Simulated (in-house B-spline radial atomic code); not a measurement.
# Sg⁴¹⁺: starting-point dependence of G0W0 and RPA

G0W0 and RPA are one-shot methods. How much does the choice of start matter for Sg⁴¹⁺?

Program: an in-house B-spline radial atomic code, version 1. Level of theory: RPA, second order, AC-SOSEX and G0W0 (contour deformation) on a scalar-relativistic mean field, all electrons; no spin-orbit coupling, Breit or QED terms, no two-electron picture change. These are calculated values, not measurements, unless marked.

## Step 1: Starting point

| Quantity | Value |
| --- | --- |
| element | seaborgium (Z = 106) |
| charge | +41 |
| electrons | 65 |
| configuration | [Kr] 4d10 4f14 5s2 5p3 (taken from the isoelectronic series) |
| Hamiltonian | scalar-relativistic (spin-free one-electron X2C), finite nucleus |
| starts | Hartree-Fock, PBE, BLYP, B3LYP |

Outer shells as boxes (Hund's rule):

Sg41+
```
[Kr] core
4d [↑↓][↑↓][↑↓][↑↓][↑↓]
4f [↑↓][↑↓][↑↓][↑↓][↑↓][↑↓][↑↓]
5s [↑↓]
5p [↑ ][↑ ][↑ ]
```

## Step 2: The run with the Hartree-Fock start

Settings, as recorded:

```ini
Z = 106
electrons = 65.0
configuration = [Kr] 4d10 4f14 5s2 5p3
hamiltonian = x2c
method = hf
lmax = 9
rms_radius = 5.966643181944908
spin_polarised = True
box_radius = 2.42
intervals = 60
```

On the command line:

```
$ python run_gw.py task.json out
```

task.json lists these runs, among others, and the program works through them in turn.

From the run's result record (rounded, not every field):

```text
status: converged
energies [hartree]:
  mean_field: -39655.66078
  exx_total: -39655.66078
  exchange: -570.4004426
  rpa: -6.2948027
  rpa_summed: -6.1149316
  direct_second_order: -6.6696909
  second_order_exchange: 1.7298327
  sosex: 1.6867008
rpa_by_multipole [hartree]: [-1.37594, -2.09376, -0.995965, -0.685864, -0.402516, -0.262204, -0.155687, -0.0845458, -0.0384, -0.0144154, -0.0045528, -0.000947421, -0.000137418]
polarisability [bohr^3: independent particles, RPA]: [0.0675655, 0.0520184]
gap [hartree]: 9.68436
levels [hartree]:
  - {"name": "5p up", "occ": 1, "e": -60.29506, "sx": -3.732248, "vxc": -3.732248, "sc": -0.05430878, "z": 0.9946102, "qp": -60.35202, "tail": -0.002653661}
  - {"name": "5s down", "occ": 1, "e": -68.17043, "sx": -3.46977, "vxc": -3.46977, "sc": -0.16137, "z": 0.9949362, "qp": -68.33472, "tail": -0.002928908}
  - {"name": "4f down", "occ": 1, "e": -80.08977, "sx": -7.473248, "vxc": -7.473248, "sc": 0.1151225, "z": 0.9930723, "qp": -79.98278, "tail": -0.008138893}
  - {"name": "5p down", "occ": 0, "e": -58.19202, "sx": -1.604281, "vxc": -1.604281, "sc": -0.1323058, "z": 0.9944377, "qp": -58.32696, "tail": -0.002632025}
```

Run time: 3.9 s. Hardware: 1 thread, shared host.

In the record, exx_total is the Hartree-Fock functional on the start's orbitals, rpa_summed the RPA energy up to lmax and rpa the same with the tail beyond it, gap the smallest same-spin excitation energy of the start. For a level, e is the start's value, sx and sc the exchange and correlation self-energies, vxc the start's own term, z the quasi-particle weight, and qp = e + sx − vxc + sc + tail. Deeper levels of weight under 0.85 meet poles of the self-energy and are not shown.

Highest level 5p↑: -1640.71 eV in the start, -1642.26 eV after G0W0, weight 0.99.

The largest part of the RPA energy comes from multipole 1 (34 % of the sum).

## Step 3: The run with the PBE start

Settings: those of step 2 with these lines changed.

```diff
@@ -4,3 +4,3 @@
 hamiltonian = x2c
-method = hf
+method = pbe,pbe
 lmax = 9
```

Result record:

```text
status: converged
energies [hartree]:
  mean_field: -39666.49394
  exx_total: -39655.59233
  exchange: -570.3204343
  rpa: -6.4981491
  rpa_summed: -6.3163876
  direct_second_order: -6.9173599
  second_order_exchange: 1.7856671
  sosex: 1.7370819
rpa_by_multipole [hartree]: [-1.4312, -2.17012, -1.0263, -0.705362, -0.412245, -0.267739, -0.158418, -0.0858574, -0.0388839, -0.0145733, -0.00459644, -0.000955104, -0.000138374]
polarisability [bohr^3: independent particles, RPA]: [0.078453, 0.0582924]
gap [hartree]: 8.057832
levels [hartree]:
  - {"name": "5p up", "occ": 1, "e": -59.48835, "sx": -3.760635, "vxc": -2.950918, "sc": -0.05464288, "z": 0.993354, "qp": -60.35542, "tail": -0.002703097}
  - {"name": "5s down", "occ": 1, "e": -67.70781, "sx": -3.501233, "vxc": -3.03113, "sc": -0.1709596, "z": 0.993935, "qp": -68.35186, "tail": -0.002984052}
  - {"name": "4f down", "occ": 1, "e": -78.34339, "sx": -7.470622, "vxc": -5.709873, "sc": 0.138165, "z": 0.9918081, "qp": -79.97418, "tail": -0.008207936}
  - {"name": "5p down", "occ": 0, "e": -59.13556, "sx": -1.652711, "vxc": -2.599593, "sc": -0.1459281, "z": 0.9930633, "qp": -58.33732, "tail": -0.002713452}
```

It took 3.9 s on 1 thread, shared host.

Highest level 5p↑: -1618.76 eV in the start, -1642.35 eV after G0W0, weight 0.99.

## Step 4: The run with the BLYP start

Settings: those of step 3 with these lines changed.

```diff
@@ -4,3 +4,3 @@
 hamiltonian = x2c
-method = pbe,pbe
+method = b88,lyp
 lmax = 9
```

Result record:

```text
status: converged
energies [hartree]:
  mean_field: -39668.44006
  exx_total: -39655.58815
  exchange: -570.3290121
  rpa: -6.4988626
  rpa_summed: -6.3171273
  direct_second_order: -6.9182986
  second_order_exchange: 1.7858269
  sosex: 1.7372174
rpa_by_multipole [hartree]: [-1.4319, -2.17021, -1.02634, -0.705347, -0.412232, -0.267718, -0.158401, -0.0858455, -0.0388789, -0.0145714, -0.00459568, -0.000954909, -0.000138337]
polarisability [bohr^3: independent particles, RPA]: [0.0784709, 0.0583054]
gap [hartree]: 8.056546
levels [hartree]:
  - {"name": "5p up", "occ": 1, "e": -59.48837, "sx": -3.760501, "vxc": -2.950232, "sc": -0.0546245, "z": 0.9933528, "qp": -60.35597, "tail": -0.002703116}
  - {"name": "5s down", "occ": 1, "e": -67.71625, "sx": -3.502006, "vxc": -3.039299, "sc": -0.170943, "z": 0.9939323, "qp": -68.35289, "tail": -0.002984809}
  - {"name": "4f down", "occ": 1, "e": -78.32446, "sx": -7.469923, "vxc": -5.688507, "sc": 0.1383927, "z": 0.9917959, "qp": -79.97569, "tail": -0.008206012}
  - {"name": "5p down", "occ": 0, "e": -59.14323, "sx": -1.653054, "vxc": -2.606764, "sc": -0.1459367, "z": 0.993062, "qp": -58.33817, "tail": -0.00271341}
```

It took 3.9 s on 1 thread, shared host.

The 5p↑ level moves from -1618.76 to -1642.37 eV (weight 0.99).

## Step 5: The run with the B3LYP start

Settings: those of step 4 with these lines changed.

```diff
@@ -4,3 +4,3 @@
 hamiltonian = x2c
-method = b88,lyp
+method = b3lyp
 lmax = 9
```

Result record:

```text
status: converged
energies [hartree]:
  mean_field: -39665.31916
  exx_total: -39655.61577
  exchange: -570.3255318
  rpa: -6.456511
  rpa_summed: -6.2751529
  direct_second_order: -6.866295
  second_order_exchange: 1.7740244
  sosex: 1.7266239
rpa_by_multipole [hartree]: [-1.42036, -2.15417, -1.02005, -0.701314, -0.410238, -0.26659, -0.157847, -0.0855805, -0.0387818, -0.0145398, -0.00458699, -0.000953378, -0.000138148]
polarisability [bohr^3: independent particles, RPA]: [0.0759703, 0.0568992]
gap [hartree]: 8.383571
levels [hartree]:
  - {"name": "5p up", "occ": 1, "e": -59.66771, "sx": -3.755345, "vxc": -3.125361, "sc": -0.05472783, "z": 0.9936415, "qp": -60.35511, "tail": -0.002693774}
  - {"name": "5s down", "occ": 1, "e": -67.83524, "sx": -3.495556, "vxc": -3.15354, "sc": -0.1690805, "z": 0.9941499, "qp": -68.34931, "tail": -0.00297361}
  - {"name": "4f down", "occ": 1, "e": -78.70262, "sx": -7.470577, "vxc": -6.070946, "sc": 0.1331001, "z": 0.9921254, "qp": -79.97735, "tail": -0.008193277}
  - {"name": "5p down", "occ": 0, "e": -58.98074, "sx": -1.6434, "vxc": -2.433405, "sc": -0.1431522, "z": 0.9933698, "qp": -58.33659, "tail": -0.002697263}
```

It took 3.9 s on 1 thread, shared host.

Highest level 5p↑: -1623.64 eV in the start, -1642.35 eV after G0W0, weight 0.99.

## Step 6: All runs in one table

| start | level | mean field (eV) | G0W0 (eV) | weight | RPA (hartree) | RPA+SOSEX (hartree) | α, direct RPA (bohr³) | time |
| --- | --- | --- | --- | --- | --- | --- | --- | --- |
| Hartree-Fock | 5p↑ | -1640.71 | -1642.26 | 0.995 | -6.29480 | -4.60810 | 0.05202 | 3.9 s |
| PBE | 5p↑ | -1618.76 | -1642.35 | 0.993 | -6.49815 | -4.76107 | 0.05829 | 3.9 s |
| BLYP | 5p↑ | -1618.76 | -1642.37 | 0.993 | -6.49886 | -4.76165 | 0.05831 | 3.9 s |
| B3LYP | 5p↑ | -1623.64 | -1642.35 | 0.994 | -6.45651 | -4.72989 | 0.05690 | 3.9 s |

Times are single runs on a shared host.

## Step 7: Summary of results

| quantity | value |
| --- | --- |
| highest level, mean field (range over the runs) | -1640.71 to -1618.76 eV |
| highest level, G0W0 (range over the runs) | -1642.37 to -1642.26 eV |
| RPA correlation energy | -6.499 to -6.295 hartree |
| RPA+SOSEX | -4.7616 to -4.6081 hartree |

The starts spread the highest level over 22.0 eV; after G0W0 0.11 eV remain, 0.49 % of that. On the semilocal starts the correction is downwards, 24 eV, since their self-interaction lifts occupied levels. RPA gives the most correlation on BLYP and the least on Hartree-Fock (3.1 % apart); over the runs it loosely follows the gap of the start, as smaller excitation energies give more correlation. Spin-orbit coupling, which splits the 5p shell strongly in so heavy an element, is left out.
